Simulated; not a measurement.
# AlPd2: a trial structure relaxed, part 2 of 2

Aim: relax AlPd2 from this start, fluorite type (Fm-3m, No. 225), and see where it ends.

DFT PBE, scalar-relativistic, plane waves, PAW. The steps go on from the part before.

## (5) Results

The summary covers parts 1 to 2. Changes of volume or cell count from the first structure of part 1.

Formation energies count from the elements, computed with the same settings in runs not shown here.

```
                          quantity                                                                      value
               cell (conventional)  a = 5.826 Å, b = 5.826 Å, c = 5.826 Å, α = 90.00°, β = 90.00°, γ = 90.00°
                       space group                                                            Fm-3m (No. 225)
                            volume                                                              16.48 Å³/atom
                   gap on the mesh                                                               none (metal)
formation energy from the elements                                                             -0.675 eV/atom
```

What this shows: The space group stayed Fm-3m, and from the first guess the volume went from 14.23 to 16.48 Å³/atom. With -0.68 eV/atom it lies under the elements, which doesn't yet make it stable against other compounds of them.

Wall time of the runs with 3 atoms in the input: PBE single point, 1 s; PBE cell relaxation (2 runs), 5.6 to 12 s each. They ran on one thread of Arm Neoverse V2. Launch command: `dft run input.yaml --threads 1 --pin off --max-ram 2560MiB --backend cpu --events-out ev --progress --plain --runs-dir out`. This isn't a like-for-like benchmark. The hosts were shared with other jobs. The program was a development build.
